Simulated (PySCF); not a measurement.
# One shape, several levels: GaH2I (SMILES [GaH2][I])

We compute a comparison of 3 runs (MP2/ccECP-cc-pVDZ, MP2/ccECP-aug-cc-pVDZ, MP2/ccECP-cc-pVTZ) of GaH2I. Input form: a Python script.

The calculation is run with PySCF 2.14.0.

## (1) Starting point

GaH2I: 4 atoms, total charge 0, spin state singlet. As SMILES, `[GaH2][I]`. The coordinates come from a PBE0-D4/def2-TZVP relaxation.

Bond lengths: Ga1–I2 2.491 Å, Ga1–H3 1.558 Å, Ga1–H4 1.558 Å. Angles: I2–Ga1–H3 115.9°, I2–Ga1–H4 115.9°, H3–Ga1–H4 128.2°.

## (2) The energy at MP2/ccECP-cc-pVDZ (core potential) (run 1)

input.xyz reads:

```xyz
4

Ga    -0.241800     0.031600    -0.115700
I      2.012900    -0.379900     0.860000
H     -1.396100    -0.855100     0.440200
H     -0.319500     1.143100    -1.204900
```

run.py reads:

```python
# [GaH2][I]
from pyscf import gto, mp

system = gto.M(
    atom='input.xyz',
    max_memory=1860,
    verbose=4,
    basis='ccecp-cc-pvdz',
    ecp={'Ga': 'ccecp', 'I': 'ccecp', 'H': 'ccecp'},
    charge=0,
)

mf = system.RHF()
mf.conv_tol = 1e-10
mf.kernel()
if not mf.converged:
    mf = mf.newton().run(mf.mo_coeff, mf.mo_occ)

pt = mp.MP2(mf).run()
etot = pt.e_tot
print('Final energy', etot)
```

The run is started by

```console
$ OMP_NUM_THREADS=1 python run.py
```

Log:

```text
PySCF version 2.14.0

[... 56 lines left out ...]
converged SCF energy = -14.4335567424322
[... 1 line left out ...]
******** <class 'pyscf.mp.mp2.RMP2'> ********
nocc = 6, nmo = 36
E(RMP2) = -14.5934390049736  E_corr = -0.15988226254132
E(SCS-RMP2) = -14.5968294706828  E_corr = -0.163272728250561
E_corr(same-spin) = -0.0329838309219499
E_corr(oppo-spin) = -0.12689843161937
Final energy -14.593439004973561
```

It took 0.94 s on 1 thread of Arm Neoverse V2, shared host; peak memory 0.12 GiB.

## (3) The energy at MP2/ccECP-aug-cc-pVDZ (core potential) (run 2)

calc.py reads:

```python
from pyscf import gto, scf, mp

molecule = gto.Mole()
molecule.atom = '''
Ga    -0.456936     0.059715    -0.218641
I      3.803830    -0.717907     1.625164
H     -2.638247    -1.615905     0.831857
H     -0.603767     2.160146    -2.276931
'''
molecule.unit = 'bohr'
molecule.ecp = 'ccecp'
molecule.verbose = 3
molecule.basis = 'ccecp-aug-cc-pvdz'
molecule.max_memory = 1860
molecule.build()

hf = scf.RHF(molecule)
hf.conv_tol = 1e-10
hf.kernel()
if not hf.converged:
    hf = hf.newton().run(hf.mo_coeff, hf.mo_occ)

pt = mp.MP2(hf).run()
energy = pt.e_tot
print(f'total energy: {energy:.8f} hartree')
```

The run is started by

```console
$ OMP_NUM_THREADS=1 python calc.py
```

Log:

```text
converged SCF energy = -14.4382087180467
E(RMP2) = -14.6068457297494  E_corr = -0.168637011702728
E(SCS-RMP2) = -14.6106055700183  E_corr = -0.172396851971648
total energy: -14.60684573 hartree
```

Run time: 1.3 s. Hardware: 1 thread of Arm Neoverse V2, shared host; peak memory 0.14 GiB.

## (4) A single-point energy at MP2/ccECP-cc-pVTZ (core potential) (run 3)

input.py reads:

```python
from pyscf import gto, scf, mp

mol = gto.M(
    atom=[
    ('Ga', (-0.241800, 0.031600, -0.115700)),
    ('I', (2.012900, -0.379900, 0.860000)),
    ('H', (-1.396100, -0.855100, 0.440200)),
    ('H', (-0.319500, 1.143100, -1.204900)),
],
    verbose=3,
    max_memory=1860,
    basis='ccecp-cc-pvtz',
    ecp='ccecp',
)

mf = scf.RHF(mol)
mf.conv_tol = 1e-10
mf.kernel()
if not mf.converged:
    mf = mf.newton().run(mf.mo_coeff, mf.mo_occ)

pt = mp.MP2(mf).run()
etot = pt.e_tot
print('Final energy', etot)
```

The run is started by

```console
$ OMP_NUM_THREADS=1 python input.py
```

Log:

```text
converged SCF energy = -14.442845532334
E(RMP2) = -14.6644932812322  E_corr = -0.221647748898147
E(SCS-RMP2) = -14.6716330547217  E_corr = -0.228787522387649
Final energy -14.664493281232152
```

Wall time 2 s (1 thread of Arm Neoverse V2, shared host); peak memory 0.18 GiB.

## (5) Overview of the runs

| run | level | energy (Eh) | dipole moment (D) of the reference | HOMO energy (eV) | LUMO energy (eV) | wall time |
| --- | --- | --- | --- | --- | --- | --- |
| 1 | MP2/ccECP-cc-pVDZ (core potential) | -14.593439 | 2.28 | -9.84 | 0.70 | 0.94 s |
| 2 | MP2/ccECP-aug-cc-pVDZ (core potential) | -14.606846 | 2.02 | -9.89 | 0.44 | 1.3 s |
| 3 | MP2/ccECP-cc-pVTZ (core potential) | -14.664493 | 1.97 | -9.95 | 0.60 | 2 s |

## (6) Outcome

```
                                    quantity         value
                         run 3: total energy  -14.66449 Eh
 run 3: dipole moment (Hartree–Fock density)        1.97 D
  run 3: HOMO energy (Hartree–Fock orbitals)      -9.95 eV
  run 3: LUMO energy (Hartree–Fock orbitals)       0.60 eV
run 3: HOMO–LUMO gap (Hartree–Fock orbitals)      10.56 eV
                   run 3: correlation energy    -221.6 mEh
```

**Reading.** Over the runs the total energy spans 1.933 eV. All runs together took 4.3 s, the longest 2 s.
